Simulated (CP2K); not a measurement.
**PM6 run of BSnNH4 (SMILES [BH]1[NH][SnH2]1)**

Aim: the vertical singlet–triplet gap of BSnNH4 at PM6, from 2 runs. 

Program for the calculation: CP2K 2026.2.

1 further run of the same task is left out (set aside as unsound or not needed).

### 1 The structure to begin with

The species is BSnNH4 (7 atoms), meant as a singlet with charge 0. SMILES: `[BH]1[NH][SnH2]1`. Geometry: a rough force-field guess.

Bond lengths: B1–N2 1.533 Å, B1–Sn3 2.274 Å, N2–Sn3 1.968 Å, B1–H4 1.122 Å, N2–H5 1.062 Å, Sn3–H6 1.757 Å, Sn3–H7 1.794 Å. Some angles: B1–N2–Sn3 80.0°, N2–B1–Sn3 58.4°, B1–Sn3–N2 41.6°, B1–N2–H5 105.3°, Sn3–N2–H5 108.5°, N2–B1–H4 148.3°, Sn3–B1–H4 153.3°, B1–Sn3–H6 106.1°, B1–Sn3–H7 103.8°, N2–Sn3–H6 118.5°.

### 2 Energy and gradient at PM6

The input, molecule.inp:

```
&global
   project molecule
   run_type ENERGY_FORCE
   print_level MEDIUM
&end global

&force_eval
   method QUICKSTEP
   &dft
      &qs
         method PM6
         eps_default 1.0E-10
         &se
            &coulomb
               cutoff [angstrom] 50
               rc_range [angstrom] 0
            &end coulomb
            &exchange
               cutoff [angstrom] 50
               rc_range [angstrom] 0
            &end exchange
         &end se
      &end qs
      &poisson
         periodic NONE
         poisson_solver ANALYTIC
      &end poisson
      &scf
         scf_guess ATOMIC
         eps_scf 1.0E-06
         max_scf 30
         &ot
            minimizer DIIS
            preconditioner FULL_SINGLE_INVERSE
         &end ot
         &outer_scf
            eps_scf 1.0E-06
            max_scf 10
         &end outer_scf
      &end scf
      &print
         &moments
            periodic F
            reference COM
            max_moment 1
         &end moments
         &mo_cubes
            nlumo 5
            nhomo -1
            write_cube F
         &end mo_cubes
         &hirshfeld OFF
         &end hirshfeld
      &end print
   &end dft
   &subsys
      &cell
         abc 11.9 10.8 11.9
         periodic NONE
      &end cell
      &coord
         B      4.780200     4.824000     5.626050
         N      5.362700     6.008300     4.845250
         Sn     6.569300     5.996000     6.399550
         H      3.999800     4.021100     5.700150
         H      5.872300     5.576600     4.019650
         H      6.037500     6.778900     7.880350
         H      7.900200     4.793200     6.399450
      &end coord
   &end subsys
   &print
      &forces ON
      &end forces
   &end print
&end force_eval
```

Run with:

```sh
OMP_NUM_THREADS=1 cp2k.psmp -i molecule.inp > molecule.out 2>&1
```

Standard output:

```text
CP2K| version string:                                       CP2K version 2026.2
[...]
 GLOBAL| Method name                                                        CP2K
[...]
 GLOBAL| Run type                                                   ENERGY_FORCE
[...]
                             - Atoms:                                          7
[...]
                             - Spherical basis functions:                     16
[...]
 Number of electrons:                                                         16
[...]
     1 OT DIIS     0.80E-01    0.0     0.39406356        -9.9398918670 -9.94E+00
[...]
    15 OT DIIS     0.80E-01    0.0     0.00000096       -13.2359455662 -6.63E-11
  *** SCF run converged in    15 steps ***
  Core-core repulsion energy [eV]:                            596.96780067835243
  Core Hamiltonian energy [eV]:                              -551.84299597764800
  Two-electron integral energy [eV]:                         -810.58640041369665
  Electronic energy [eV]:                                    -957.13619618449627
  Total energy [eV]:                                         -360.16839550614378
  Atomic reference energy [eV]:                               363.76833946818596
  Heat of formation [kcal/mol]:                                83.01668650622568
[...]
 SE_DIPOLE| Moment [Debye]         -1.81878453       1.31283830      -0.80339086
 SE_DIPOLE| Derivative [a.u.]       0.00000000       0.00000000       0.00000000
 *** WARNING in qs_scf_post_se.F:140 :: Printing of MO cube files not ***
 *** implemented for Semi-Empirical method.                           ***
 ENERGY| Total FORCE_EVAL ( QS ) energy [hartree]            -13.235945566207077
 FORCES| Atomic forces [hartree/bohr]
 FORCES|   Atom     x               y               z               |f|
 FORCES|      1  1.32898916E-01  1.22847260E-01  2.98025302E-02   1.83416908E-01
 FORCES|      2 -1.82299981E-02 -6.97977581E-02 -1.15835667E-02   7.30632526E-02
 FORCES|      3 -5.72823187E-02 -7.33475662E-02  1.92587377E-02   9.50369848E-02
 FORCES|      4 -2.45889191E-02 -1.89319897E-02 -9.95581124E-03   3.25906942E-02
 FORCES|      5 -1.78757175E-02  2.05274382E-02 -1.93170496E-03   2.72882480E-02
 FORCES|      6  7.39003705E-03 -4.85132916E-03 -2.29210503E-02   2.45666967E-02
 FORCES|      7 -2.23119999E-02  2.35539448E-02 -2.66913471E-03   3.25536163E-02
 FORCES| Sum    -1.76941795E-16 -2.77555756E-16 -1.52655666E-16
 FORCES| Total atomic force                                       3.62835154E-16
[...]
```

It took 0.6 s on 1 thread of Arm Neoverse V2, shared host.

### 3 The triplet, same level

The input, run.inp:

```
&global
  project run
  run_type ENERGY_FORCE
  print_level MEDIUM
&end global

&force_eval
  method QS
  &dft
    multiplicity 3
    uks T
    &qs
      method PM6
      eps_default 1.0E-10
      &se
        &coulomb
          cutoff [angstrom] 50
          rc_range [angstrom] 0
        &end coulomb
        &exchange
          cutoff [angstrom] 50
          rc_range [angstrom] 0
        &end exchange
      &end se
    &end qs
    &poisson
      periodic NONE
      poisson_solver ANALYTIC
    &end poisson
    &scf
      scf_guess ATOMIC
      eps_scf 1.0E-06
      max_scf 50
      &ot
        minimizer DIIS
        preconditioner FULL_SINGLE_INVERSE
      &end ot
      &outer_scf
        eps_scf 1.0E-06
        max_scf 10
      &end outer_scf
    &end scf
    &print
      &moments
        periodic F
        reference COM
        max_moment 1
      &end moments
      &mo_cubes
        nlumo 5
        nhomo -1
        write_cube F
      &end mo_cubes
      &hirshfeld OFF
      &end hirshfeld
    &end print
  &end dft
  &subsys
    &cell
      abc 11.9 10.8 11.9
      periodic NONE
    &end cell
    &coord
      B      4.780200     4.824000     5.626050
      N      5.362700     6.008300     4.845250
      Sn     6.569300     5.996000     6.399550
      H      3.999800     4.021100     5.700150
      H      5.872300     5.576600     4.019650
      H      6.037500     6.778900     7.880350
      H      7.900200     4.793200     6.399450
    &end coord
  &end subsys
  &print
    &forces ON
    &end forces
  &end print
&end force_eval
```

Run with:

```sh
OMP_NUM_THREADS=1 cp2k.psmp run.inp > run.out
```

Standard output:

```text
CP2K| version string:                                       CP2K version 2026.2
[...]
 GLOBAL| Method name                                                        CP2K
[...]
 GLOBAL| Run type                                                   ENERGY_FORCE
[...]
                             - Atoms:                                          7
[...]
                             - Spherical basis functions:                     16
[...]
 Number of electrons:                                                          9
[...]
     1 OT DIIS     0.80E-01    0.0     0.19598072       -10.1064264698 -1.01E+01
[...]
     8 OT DIIS     0.80E-01    0.0     0.00000065       -13.2075752286 -6.95E-10
  *** SCF run converged in     8 steps ***
  Core-core repulsion energy [eV]:                            596.96780067835243
  Core Hamiltonian energy [eV]:                              -549.45130480683088
  Two-electron integral energy [eV]:                         -813.82579046074818
  Electronic energy [eV]:                                    -956.36420003720502
  Total energy [eV]:                                         -359.39639935885253
  Atomic reference energy [eV]:                               363.76833946818596
  Heat of formation [kcal/mol]:                               100.81934199737864
[...]
 SE_DIPOLE| Moment [Debye]         -0.90097040       2.16924004      -0.57676832
 SE_DIPOLE| Derivative [a.u.]       0.00000000       0.00000000       0.00000000
 *** WARNING in qs_scf_post_se.F:140 :: Printing of MO cube files not ***
 *** implemented for Semi-Empirical method.                           ***
 ENERGY| Total FORCE_EVAL ( QS ) energy [hartree]            -13.207575228622847
 FORCES| Atomic forces [hartree/bohr]
 FORCES|   Atom     x               y               z               |f|
 FORCES|      1  8.35652638E-02  1.17938418E-01 -6.45585993E-03   1.44686910E-01
 FORCES|      2 -1.87133559E-02 -9.49936467E-02  1.69804917E-02   9.82970992E-02
 FORCES|      3 -3.61180230E-03 -1.55755465E-02  1.02331013E-02   1.89831274E-02
 FORCES|      4 -2.14599732E-02 -2.49158111E-02 -5.63223380E-03   3.33624062E-02
 FORCES|      5 -1.58482808E-02  1.88215118E-02 -3.27348111E-03   2.48220262E-02
 FORCES|      6  1.23991437E-03 -1.57221997E-02 -1.44802707E-02   2.14103524E-02
 FORCES|      7 -2.51717660E-02  1.44472740E-02  2.62825256E-03   2.91418813E-02
 FORCES| Sum     5.89805982E-17 -2.63677968E-16 -2.08166817E-16
 FORCES| Total atomic force                                       3.41083869E-16
[...]
```

Run time: 1.4 s. Hardware: 1 thread of Arm Neoverse V2, shared host.

### 4 Outcome

At PM6:

| quantity | value |
| --- | --- |
| singlet: total energy | -13.23595 Eh |
| singlet: dipole moment | 2.38 D |
| singlet: heat of formation at this unrelaxed shape | 83.0 kcal/mol |
| singlet: largest force on an atom | 9.432 eV/Å |
| triplet: total energy | -13.20758 Eh |
| triplet: dipole moment | 2.42 D |
| triplet: heat of formation at this unrelaxed shape | 100.8 kcal/mol |
| triplet: largest force on an atom | 7.440 eV/Å |
| vertical energy of the triplet above the singlet | 0.772 eV |

What this shows: At this shape the triplet lies 0.77 eV (74.5 kJ/mol) above the singlet. 
